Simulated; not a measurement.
**CeCr2O6 (element-swapped structure): how the settings move a single-point run**

Question: which choices in the input matter for CeCr2O6 (element-swapped structure)?

Computed with an electronic-structure code (reference: DFT PBEsol, plane waves, PAW, scalar-relativistic, no spin polarisation, unless a step's input says otherwise).

### Step 1. The system as given

The structure is trigonal, space group P-31m (No. 162). Conventional cell: a = 5.109 Å, b = 5.109 Å, c = 4.732 Å, α = 90.00°, β = 90.00°, γ = 120.00°. Around Ce (site symmetry -3m) lie 6 O at 2.15 Å. Cr (site symmetry 32) has 6 O at 2.01 Å as nearest neighbours. Around O (site symmetry m) lie 2 Cr at 2.01 Å and 1 Ce at 2.15 Å.

As a file:

```
CELL_PARAMETERS angstrom
5.10891 0.00000 0.00000
-2.55445 4.42445 0.00000
0.00000 0.00000 4.73214
ATOMIC_POSITIONS crystal
Ce 0.00000 0.00000 0.00000
Cr 0.33330 0.66670 0.50000
Cr 0.66670 0.33330 0.50000
O 0.34100 0.00000 0.26640
O 0.00000 0.34100 0.26640
O 0.65900 0.65900 0.26640
O 0.00000 0.65900 0.73360
O 0.65900 0.00000 0.73360
O 0.34100 0.34100 0.73360
```

### Step 2. Reference

Input file input.yaml:

```yaml
crystal:
  lattice:
    - [5.108908, 0.0, 0.0]
    - [-2.554454, 4.424447, 0.0]
    - [0.0, 0.0, 4.732138]
  atoms:
    - { symbol: Ce, position: [0.0, 0.0, 0.0] }
    - { symbol: Cr, position: [0.3333, 0.6667, 0.5] }
    - { symbol: Cr, position: [0.6667, 0.3333, 0.5] }
    - { symbol: O, position: [0.341, 0.0, 0.2664] }
    - { symbol: O, position: [0.0, 0.341, 0.2664] }
    - { symbol: O, position: [0.659, 0.659, 0.2664] }
    - { symbol: O, position: [0.0, 0.659, 0.7336] }
    - { symbol: O, position: [0.659, 0.0, 0.7336] }
    - { symbol: O, position: [0.341, 0.341, 0.7336] }
  symmetry: { tolerance: 0.0003 }
kpoints:
  mp_grid: { grid: [4, 4, 4], shift: [0, 0, 0] }
magnetization:
  spin_polarized: false
scf:
  occupations: { method: fermi_dirac }
hamiltonian:
  pseudopotentials: { kind: paw }
  xc: pbesol
basis:
  ecutwfc: 420
output:
  forces: true
  stress: true
  eigenvalues: true
  write_density: true
  write_potential: true
  elf: true
  volumetric_format: npy
```

On the command line:

```sh
> dft run input.yaml --threads 1 --pin off --max-ram 2560MiB --backend cpu --events-out ev --progress --plain --runs-dir out
```

Output, shortened:

```text
Warning: the atoms were moved onto the symmetric positions of the space group found under crystal.symmetry.tolerance 3.0e-4 (fractional; no operation is sought that the atoms, as they stand in a round, miss by more than twice it, and no atom is moved by as much as it), and the run uses [...]
Warning: RAYON_NUM_THREADS=1 ignored (pool sized by the plan → 1); use --threads N
band count auto-derived: 48 (N_el = 76.0; filled up to band 38; 47 by the electrons, moments and atoms)
[...]
Pseudopotentials: kind: paw
Pseudopotential: Ce, paw, valence charge 12, recommended cutoff 420 eV (normal), Ce.paw
Pseudopotential: Cr, paw, valence charge 14, recommended cutoff 420 eV (normal), Cr.paw
Pseudopotential: O, paw, valence charge 6, recommended cutoff 420 eV (normal), O.paw
Functional definition: PBEsol
[...]
Crystal: 9 atoms, lattice volume = 106.966 Å³
[...]
SCF converged after 8 iterations
Free energy (F): -16551.518086 eV
[...]
E sigma→0 (E₀):  -16551.326257 eV
Entropy (-TS):   -0.383658 eV (-42.629 meV/atom)
Fermi energy:    9.713698 eV
[...]
--- Forces (eV/Å), atoms counted from 1 ---
  atom   1  Ce     0.00000000     0.00000000    -0.00000000
  atom   2  Cr    -0.00000000     0.00000000     0.00000000
  atom   3  Cr     0.00000000    -0.00000000    -0.00000000
  atom   4  O      2.45566196     0.00000000     2.54278548
  atom   5  O     -1.22783098     2.12666564     2.54278548
  atom   6  O     -1.22783098    -2.12666564     2.54278548
  atom   7  O      1.22783098    -2.12666564    -2.54278548
  atom   8  O     -2.45566196     0.00000000    -2.54278548
[...]
--- Stress (GPa, compression-positive) ---
      -16.044044       0.000000       0.000000
        0.000000     -16.044044       0.000000
        0.000000       0.000000      -5.859656
  P = ⅓ Tr σ = -12.6492 GPa (-126.492 kbar)
--- Band table (eV; the first three rows and the last of 13) ---
[...]
```

Run time: 6 s. Hardware: 1 thread of Intel Xeon Platinum 8488C (Sapphire Rapids), shared host; peak memory 0.47 GiB.

### Step 3. Changing settings: xc rpbe

input.yaml: that of step 2 with these lines changed.

```diff
@@ -24,3 +24,3 @@
   pseudopotentials: { kind: paw }
-  xc: pbesol
+  xc: rpbe
 basis:
@@ -31,5 +31 @@
   eigenvalues: true
-  write_density: true
-  write_potential: true
-  elf: true
-  volumetric_format: npy
```

On the command line:

```sh
> dft run input.yaml --threads 1 --pin off --max-ram 2560MiB --backend cpu --events-out ev --progress --plain --runs-dir out
```

Output, shortened:

```text
Warning: the atoms were moved onto the symmetric positions of the space group found under crystal.symmetry.tolerance 3.0e-4 (fractional; no operation is sought that the atoms, as they stand in a round, miss by more than twice it, and no atom is moved by as much as it), and the run uses [...]
Warning: RAYON_NUM_THREADS=1 ignored (pool sized by the plan → 1); use --threads N
band count auto-derived: 48 (N_el = 76.0; filled up to band 38; 47 by the electrons, moments and atoms)
[...]
[... 2 set-up lines as earlier in the session ...]
[...]
  atom   2  Cr    -0.00000000     0.00000000     0.00000000
  atom   3  Cr     0.00000000     0.00000000    -0.00000000
  atom   4  O      2.47680418     0.00000000     2.38916686
  atom   5  O     -1.23840209     2.14497534     2.38916686
  atom   6  O     -1.23840209    -2.14497534     2.38916686
  atom   7  O      1.23840209    -2.14497534    -2.38916686
  atom   8  O     -2.47680418     0.00000000    -2.38916686
[...]
--- Stress (GPa, compression-positive) ---
       -4.815160       0.000000       0.000000
        0.000000      -4.815160       0.000000
        0.000000       0.000000       4.572815
  P = ⅓ Tr σ = -1.6858 GPa (-16.858 kbar)
--- Band table (eV; the first three rows and the last of 13) ---
[...]
```

Wall time 5.3 s (1 thread of Intel Xeon Platinum 8488C (Sapphire Rapids), shared host); peak memory 0.45 GiB.

A change of functional puts the total energy on another scale; the pressure goes from -12.6 to -1.7 GPa and the largest force goes from 3.53 to 3.44 eV/Å. At this fixed cell a higher pressure means that this functional prefers a larger volume than the reference.

### Step 4. Changing settings: dispersion d3bj, ecutwfc 300 eV

input.yaml: that of step 2 with these lines changed.

```diff
@@ -25,4 +25,5 @@
   xc: pbesol
+  dispersion: d3bj
 basis:
-  ecutwfc: 420
+  ecutwfc: "300 eV"
 output:
```

On the command line:

```sh
> dft run input.yaml --threads 1 --pin off --max-ram 2560MiB --backend cpu --events-out ev --progress --plain --runs-dir out
```

Output, shortened:

```text
Warning: the atoms were moved onto the symmetric positions of the space group found under crystal.symmetry.tolerance 3.0e-4 (fractional; no operation is sought that the atoms, as they stand in a round, miss by more than twice it, and no atom is moved by as much as it), and the run uses [...]
Warning: basis.ecutwfc = 300 eV is below the records' recommended 420 eV, and the density's cutoff is lower with it unless basis.ecutrho_ratio is high enough to keep the records' density cutoff: compare with a run at a higher cutoff
Warning: RAYON_NUM_THREADS=1 ignored (pool sized by the plan → 1); use --threads N
band count auto-derived: 48 (N_el = 76.0; filled up to band 38; 47 by the electrons, moments and atoms)
[...]
Fermi energy:    9.672352 eV
[...]
--- Forces (eV/Å), atoms counted from 1 ---
  atom   1  Ce     0.00000000     0.00000000     0.00000000
  atom   2  Cr    -0.00000000     0.00000000     0.00000000
  atom   3  Cr     0.00000000    -0.00000000    -0.00000000
  atom   4  O      2.47259507     0.00000000     2.62419804
  atom   5  O     -1.23629753     2.14133014     2.62419804
  atom   6  O     -1.23629753    -2.14133014     2.62419804
  atom   7  O      1.23629753    -2.14133014    -2.62419804
  atom   8  O     -2.47259507     0.00000000    -2.62419804
[...]
--- Stress (GPa, compression-positive) ---
      -18.517955       0.000000       0.000000
        0.000000     -18.517955       0.000000
        0.000000       0.000000      -8.842241
  P = ⅓ Tr σ = -15.2927 GPa (-152.927 kbar)
--- Band table (eV; the first three rows and the last of 13) ---
[...]
```

It took 4.6 s on 1 thread of Intel Xeon Platinum 8488C (Sapphire Rapids), shared host; peak memory 0.41 GiB.

Changing the dispersion term and cutoff moves the energy by +224.9 meV/atom, and the pressure goes from -12.6 to -15.3 GPa and the largest force goes from 3.53 to 3.61 eV/Å. The dispersion term itself accounts for -165.7 meV/atom of it. The log warns that the cutoff is under what these potentials recommend, so the shift holds truncation error.

### Step 5. Changing settings: xc r2scan

input.yaml: that of step 2 with these lines changed.

```diff
@@ -24,3 +24,3 @@
   pseudopotentials: { kind: paw }
-  xc: pbesol
+  xc: r2scan
 basis:
```

On the command line:

```sh
> dft run input.yaml --threads 1 --pin off --max-ram 2560MiB --backend cpu --events-out ev --progress --plain --runs-dir out
```

Output:

```text
Warning: the atoms were moved onto the symmetric positions of the space group found under crystal.symmetry.tolerance 3.0e-4 (fractional; no operation is sought that the atoms, as they stand in a round, miss by more than twice it, and no atom is moved by as much as it), and the run uses the moved positions. Before a round's move an operation carried an atom to 5.11e-4 Å from where it should land, the largest such distance. Atom 1 (counting from 0) moved farthest, by 2.95e-4 Å; the longest move in fractions of the cell, of whichever atom, is 0.15 of the tolerance, in 1 round. To run the atoms as typed, lower crystal.symmetry.tolerance until the operations that they miss are no longer found, or set crystal.symmetry.detect: false (a key that needs symmetry detection or time reversal refuses this as the deck is read). The positions used, in the order of the run's atom list: position: [0.0, 0.0, 0.0]; position: [0.3333333333333333, 0.6666666666666667, 0.5]; position: [0.6666666666666667, 0.3333333333333333, 0.5]; position: [0.341, 0.0, 0.2664]; position: [0.0, 0.341, 0.2664]; position: [0.659, 0.659, 0.2664]; position: [0.0, 0.659, 0.7336]; position: [0.659, 0.0, 0.7336]; position: [0.341, 0.341, 0.7336]; The lattice was moved too: crystal.lattice misses the space group found at crystal.symmetry.tolerance 3.0e-4 in a digit that the deck types, which is why this is a warning: making the lattice exact moves one of its numbers by a whole unit of that number's last typed decimal, or more. The operation that it misses by the most changes a squared length by the fraction 1.13e-6. The run uses the lattice that is a stretch of the typed one, with no rotation, onto the one that keeps every operation to a double's rounding (on a very oblique basis the stretch itself rounds by more); the deck's lattice vector that moved farthest moved by 1.67e-6 Å. To run the lattice as typed, set crystal.symmetry.tolerance under 1.12e-6, the least fraction by which an operation that the lattice misses changes a squared length (the same key also sets how far an atom may lie from its image, so lowering it can lose operations that the atoms keep only within it), or set crystal.symmetry.detect: false, as for the atoms. crystal.lattice made exact, in Å and degrees: [[5.108909666465504, 0.0, 0.0], [-2.554454833232752, 4.424445556799009, 0.0], [0.0, 0.0, 4.732138]]. Pasted over the deck's crystal.lattice, beside positions in fractional coordinates, it runs the same cell (given as lengths and angles, that cell in the form's own orientation, a rigid turn of the misfit's size from the one run here, for which a checkpoint.post_process_only pass over this run's state can be refused: where this run relaxes nothing, give such a pass this deck's own crystal.lattice, as typed; behind a relaxation, as crystal.lattice, the state's own cell, identity.cell in its checkpoint.json), and a matrix so pasted ends this notice, except on a very skew basis of the lattice, where the rounding of the pasted numbers themselves can read as a misfit: the cell is then moved again, and that move is told again. The lattice as run is in this notice's lattice.as_run_ang field (Run.prep()["deck_notices"] in Python, the deck_notice line of an events file, deck_notices of dft run --dry-run=json, or deck_notices in record.json in the deck's checkpoint.write directory).
Warning: basis.ecutwfc = 420 eV is below the records' recommended 500 eV, and the density's cutoff is lower with it unless basis.ecutrho_ratio is high enough to keep the records' density cutoff: compare with a run at a higher cutoff
Warning: RAYON_NUM_THREADS=1 ignored (pool sized by the plan → 1); use --threads N
band count auto-derived: 48 (N_el = 76.0; filled up to band 38; 47 by the electrons, moments and atoms)
Engine: dft, x86_64-unknown-linux-gnu
[... 1 set-up line as earlier in the session ...]
Pseudopotential: Ce, paw, valence charge 12, recommended cutoff 500 eV (meta_gga), Ce.paw
Pseudopotential: Cr, paw, valence charge 14, recommended cutoff 500 eV (meta_gga), Cr.paw
Pseudopotential: O, paw, valence charge 6, recommended cutoff 500 eV (meta_gga), O.paw
Functional definition: r2SCAN
  parameter k0 = 0.174
  parameter k1 = 0.065
  parameter a1 = 4.9479
  exchange = r2scan_x(k0 = k0, k1 = k1, a1 = a1)
  correlation = r2scan_c
Crystal: 9 atoms, lattice volume = 106.966 Å³
Basis set: ecut = 420 eV, 2085 PW (Γ), exchange–correlation on 144×144×128 points (64 copies of the dense FFT grid, shifted against one another)
Bands: 48, of which v1, the nominal top of the filled ones, is band 38 counted from 1 (37 counted from 0)
Symmetry: 12 space group operations
Space group: P-31m (ITA 162), of the structure as read, at distance tolerance 1.4e-3 Å
k-points: 13 of 64
Non-local potential: Ce, projectors of the file, l = 0: 3, l = 1: 2, l = 2: 2, l = 3: 3
Non-local potential: Cr, projectors of the file, l = 0: 3, l = 1: 2, l = 2: 3, l = 3: 1
Non-local potential: O, projectors of the file, l = 0: 2, l = 1: 2, l = 2: 1
PAW form: soft (Blöchl's): semilocal exchange-correlation on the pseudo side does not see the compensation charge
PAW frozen core: Ce, regenerated for the run's functional (the file was generated under x = pbe(κ = 0.804, μ = 0.2195149727645171), c = pbe(β = 0.06672455060314922))
PAW frozen core: Cr, regenerated for the run's functional (the file was generated under x = pbe(κ = 0.804, μ = 0.2195149727645171), c = pbe(β = 0.06672455060314922))
PAW frozen core: O, regenerated for the run's functional (the file was generated under x = pbe(κ = 0.804, μ = 0.2195149727645171), c = pbe(β = 0.06672455060314922))
PAW one-centre angular grid: Ce, 2702 points (default); XC on 160 Gauss nodes
PAW one-centre angular grid: Cr, 590 points (default); XC on 160 Gauss nodes
PAW one-centre angular grid: O, 302 points (default); XC on 160 Gauss nodes
Initial density: superposition of atomic densities (chi_scale 0.1, normalization cell, long waves kept (reshape's long-wave potential 0.00 eV rms))
Initial wavefunctions: pseudopotential atomic-orbital guess
Functional: x = r2scan, c = r2scan; τ floored in thin density (d = 2e-4 eV/Å³)
SCF iter   1: F=—  HF=-16773.638759 eV  |F-HF|=—  |Δ(HF+E_count)|=         —  Δρ=1.64e-1  dr2=2.48e1  dr2_τ=1.61e0  ethr=3.10e-3  ⟨swp⟩=4.2  Hψ=2266  notcnv=0
preconditioner: auto → Kerker (q_TF=auto, 2.577 Å⁻¹)  [metal: Δε(μ)=0.029 eV  Ē_g=11.192 eV  σ=0.100 eV  W_gap=0.07  n_scr=26 (ndim 8)  ℏωp=27.3 eV  f_vac=0.001  D(μ)=11.63/eV (n_scr^D=150)]
SCF iter   2: F=—  HF=-16772.264730 eV  |F-HF|=—  |Δ(HF+E_count)|=    1.37e0  Δρ=1.60e-1  dr2=2.47e1  dr2_τ=2.13e0  ethr=3.10e-3  ⟨swp⟩=4.0  Hψ=1522  notcnv=0
SCF iter   3: F=—  HF=-16770.588148 eV  |F-HF|=—  |Δ(HF+E_count)|=    1.68e0  Δρ=7.03e-2  dr2=4.51e0  dr2_τ=2.42e-1  ethr=3.10e-3  ⟨swp⟩=4.4  Hψ=1514  notcnv=0
SCF iter   4: F=—  HF=-16770.223313 eV  |F-HF|=—  |Δ(HF+E_count)|=   3.65e-1  Δρ=1.77e-2  dr2=2.56e-1  dr2_τ=2.23e-2  ethr=3.10e-3  ⟨swp⟩=3.9  Hψ=1255  notcnv=0
SCF iter   5: F=—  HF=-16770.210438 eV  |F-HF|=—  |Δ(HF+E_count)|=   1.29e-2  Δρ=7.84e-3  dr2=1.05e-1  dr2_τ=2.02e-3  ethr=3.36e-4  ⟨swp⟩=2.8  Hψ=1189  notcnv=0
SCF iter   6: F=—  HF=-16770.166517 eV  |F-HF|=—  |Δ(HF+E_count)|=   4.39e-2  Δρ=4.23e-3  dr2=2.88e-2  dr2_τ=1.02e-3  ethr=1.38e-4  ⟨swp⟩=3.7  Hψ=1140  notcnv=0
SCF iter   7: F=—  HF=-16770.159219 eV  |F-HF|=—  |Δ(HF+E_count)|=   7.30e-3  Δρ=1.71e-3  dr2=2.22e-3  dr2_τ=1.99e-4  ethr=3.79e-5  ⟨swp⟩=2.9  Hψ=1246  notcnv=0
SCF iter   8: F=—  HF=-16770.158928 eV  |F-HF|=—  |Δ(HF+E_count)|=   2.90e-4  Δρ=1.74e-3  dr2=4.69e-3  dr2_τ=1.18e-4  ethr=2.92e-6  ⟨swp⟩=2.1  Hψ=1124  notcnv=0
SCF iter   9: F=—  HF=-16770.158898 eV  |F-HF|=—  |Δ(HF+E_count)|=   3.00e-5  Δρ=9.54e-4  dr2=1.48e-3  dr2_τ=2.60e-5  ethr=2.92e-6  ⟨swp⟩=2.8  Hψ=1004  notcnv=0
SCF iter  10: F=—  HF=-16770.159975 eV  |F-HF|=—  |Δ(HF+E_count)|=         —  Δρ=3.74e-3  dr2=1.60e-2  dr2_τ=4.22e-4  ethr=1.95e-6  ⟨swp⟩=2.2  Hψ=997  notcnv=0
Mixer restart at iter 10: flushing history
SCF iter  11: F=—  HF=-16770.166409 eV  |F-HF|=—  |Δ(HF+E_count)|=   6.43e-3  Δρ=7.47e-3  dr2=7.58e-2  dr2_τ=2.39e-3  ethr=1.95e-6  ⟨swp⟩=3.5  Hψ=1485  notcnv=0  recentre
SCF iter  12: F=—  HF=-16770.159606 eV  |F-HF|=—  |Δ(HF+E_count)|=   6.80e-3  Δρ=2.26e-3  dr2=5.70e-3  dr2_τ=1.67e-4  ethr=1.95e-6  ⟨swp⟩=3.0  Hψ=1479  notcnv=0
SCF iter  13: F=—  HF=-16770.159365 eV  |F-HF|=—  |Δ(HF+E_count)|=   2.41e-4  Δρ=6.33e-4  dr2=3.02e-4  dr2_τ=3.49e-5  ethr=1.95e-6  ⟨swp⟩=2.2  Hψ=1121  notcnv=0
SCF iter  14: F=—  HF=-16770.159378 eV  |F-HF|=—  |Δ(HF+E_count)|=   1.25e-5  Δρ=2.05e-4  dr2=2.56e-5  dr2_τ=1.96e-6  ethr=3.97e-7  ⟨swp⟩=2.1  Hψ=1062  notcnv=0
SCF iter  15: F=—  HF=-16770.159386 eV  |F-HF|=—  |Δ(HF+E_count)|=   8.86e-6  Δρ=8.18e-5  dr2=7.59e-6  dr2_τ=2.51e-7  ethr=3.36e-8  ⟨swp⟩=2.2  Hψ=1120  notcnv=0
SCF iter  16: F=—  HF=-16770.159387 eV  |F-HF|=—  |Δ(HF+E_count)|=   4.54e-7  Δρ=4.45e-5  dr2=1.92e-6  dr2_τ=7.47e-8  ethr=9.99e-9  ⟨swp⟩=2.0  Hψ=1026  notcnv=0
SCF iter  17: F=—  HF=-16770.159387 eV  |F-HF|=—  |Δ(HF+E_count)|=   6.67e-8  Δρ=1.37e-5  dr2=4.04e-7  dr2_τ=1.67e-8  ethr=2.53e-9  ⟨swp⟩=2.5  Hψ=1140  notcnv=0
SCF iter  18: F=—  HF=-16770.159387 eV  |F-HF|=—  |Δ(HF+E_count)|=   4.80e-8  Δρ=1.34e-5  dr2=2.76e-7  dr2_τ=4.43e-9  ethr=5.32e-10  ⟨swp⟩=2.0  Hψ=927  notcnv=0
SCF iter  19: F=-16770.159387 eV  HF=-16770.159387 eV  |F-HF|=8.93e-9  |Δ(HF+E_count)|=   2.44e-8  Δρ=3.92e-6  dr2=1.45e-8  dr2_τ=1.13e-9  ethr=1.32e-10  ⟨swp⟩=9.0  Hψ=4876  notcnv=0
SCF 1 converged in 19 iterations: F = -16770.159387 eV  dr2 = 1.45e-8
SCF converged after 19 iterations
Free energy (F): -16770.159387 eV
Harris-Foulkes:  -16770.159387 eV  (|F-HF|=8.93e-9)
Internal energy: -16769.783451 eV  (E = F + TS)
E sigma→0 (E₀):  -16769.971419 eV
Entropy (-TS):   -0.375936 eV (-41.771 meV/atom)
Fermi energy:    9.599346 eV
--- Per-component energies (eV) ---
  E_band       = -658.172243
  E_kinetic    = 2115.345623
  E_local      = -6038.709231  (includes V_loc(G=0)·N_el)
  E_nonlocal   = 364.150495
  E_hartree    = 2388.642649
  E_xc         = -938.830287
  E_vxc        = -1317.304311  (∫ρ·V_xc dr)
  E_paw        = -8838.977696  (= ΣΔE_a)
  E_vpaw       = -640.125342  (= ΣTr[D̂ρ^β])
  E_aug_tail   = 0.014980  (compensation charges beyond the density's cutoff)
  E_vtau       = 81.166519  (kinetic-family band-sum trace: ∫τ·v_τ [+ j·A + Jᵃ·Aᵃ] dr)
  E_ewald      = -5820.766059
  E_core_change = -0.653924  (= ΣΔE_core)
  E_smearing   = -0.375936  (= −TS)
  E_closure    = -0.000000  (closes the sum)
  Σ components = -16770.159387   (vs F -16770.159387, Δ=0.00e0)
--- Forces (eV/Å), atoms counted from 1 ---
  atom   1  Ce    -0.00000000     0.00000000    -0.00000000
  atom   2  Cr    -0.00000000     0.00000000     0.00000000
  atom   3  Cr     0.00000000     0.00000000    -0.00000000
  atom   4  O      2.68309225     0.00000000     2.72628424
  atom   5  O     -1.34154612     2.32362605     2.72628424
  atom   6  O     -1.34154612    -2.32362605     2.72628424
  atom   7  O      1.34154612    -2.32362605    -2.72628424
  atom   8  O     -2.68309225     0.00000000    -2.72628424
  atom   9  O      1.34154612     2.32362605    -2.72628424
  max |Σ_I F_I| component: 1.78e-15 eV/Å
--- Stress (GPa, compression-positive) ---
      -14.035544       0.000000       0.000000
        0.000000     -14.035544       0.000000
        0.000000       0.000000      -4.138510
  P = ⅓ Tr σ = -10.7365 GPa (-107.365 kbar)
--- Band table (eV; the first three rows and the last of 13) ---
  k-point 0: bands = ["-66.1480", "-66.1329", "-36.2452", "-36.2452", "-36.1962", "-36.1691", "-36.1619", "-36.1619", "-24.8085", "-10.6563", "-10.6079", "-10.6079", "-10.0357", "-9.3703", "-9.3703", "-5.7054", "-5.7054", "-5.4177", "3.6928", "3.8208", "3.8208", "4.3842", "4.6254", "4.6254", "4.9052", "4.9052", "5.5689", "6.2324", "6.4662", "6.4662", "7.1876", "7.1876", "7.3896", "7.3896", "7.4895", "8.1168", "9.3167", "9.3167", "9.5583", "9.7419", "9.9976", "9.9976", "11.1852", "11.3771", "11.5771", "11.5771", "11.7049", "11.7049"]
  k-point 1: bands = ["-66.1479", "-66.1329", "-36.2452", "-36.2452", "-36.1963", "-36.1692", "-36.1619", "-36.1619", "-24.8057", "-11.0657", "-10.5616", "-10.5616", "-9.4826", "-9.4242", "-9.4242", "-5.7223", "-5.7223", "-5.6406", "3.9116", "3.9116", "4.0724", "4.5249", "4.5249", "4.5855", "5.0818", "5.0818", "5.9034", "5.9650", "6.1072", "6.1072", "7.0341", "7.3240", "7.3240", "7.5211", "7.5211", "7.6977", "9.4343", "9.4343", "9.5704", "9.8346", "9.9371", "9.9371", "11.1812", "11.2705", "11.2705", "11.4052", "11.6602", "11.6602"]
  k-point 2: bands = ["-66.1480", "-66.1329", "-36.2452", "-36.2452", "-36.1964", "-36.1693", "-36.1618", "-36.1618", "-24.8028", "-11.2945", "-10.5103", "-10.5103", "-9.4832", "-9.4832", "-9.0839", "-5.8874", "-5.7390", "-5.7390", "3.8754", "3.8754", "4.6665", "4.9079", "4.9079", "4.9172", "4.9799", "4.9799", "5.5685", "5.7325", "5.7325", "6.0038", "6.8974", "7.0348", "7.3195", "7.3195", "7.7276", "7.7276", "9.5747", "9.5747", "9.5827", "9.8709", "9.8709", "9.8764", "11.1394", "11.1394", "11.1774", "11.4312", "11.6794", "11.6794"]
  k-point 12: bands = ["-66.1429", "-66.1379", "-36.2543", "-36.2197", "-36.1904", "-36.1848", "-36.1781", "-36.1528", "-24.8011", "-10.8756", "-10.7310", "-10.6785", "-9.7037", "-9.6306", "-9.0519", "-5.6370", "-5.5959", "-5.5318", "3.5299", "3.7531", "4.3035", "4.4411", "4.5147", "4.8496", "4.8905", "5.2308", "5.5652", "6.0665", "6.1562", "6.6513", "6.7811", "7.1317", "7.2064", "7.2840", "7.6117", "7.7363", "9.3375", "9.4760", "9.7607", "9.8442", "10.0022", "10.1034", "11.1669", "11.2274", "11.3624", "11.4289", "11.4499", "11.6898"]
```

Run time: 18 s. Hardware: 1 thread of Intel Xeon Platinum 8488C (Sapphire Rapids), shared host; peak memory 0.54 GiB.

Total energies don't compare across a change of functional; the pressure goes from -12.6 to -10.7 GPa and the largest force goes from 3.53 to 3.83 eV/Å. The cutoff is under what these potentials recommend, as the log warns, so basis error is mixed in. Cost: 19 SCF cycles against 8, 18 s against 6 s.

[end of part 1 of 2]
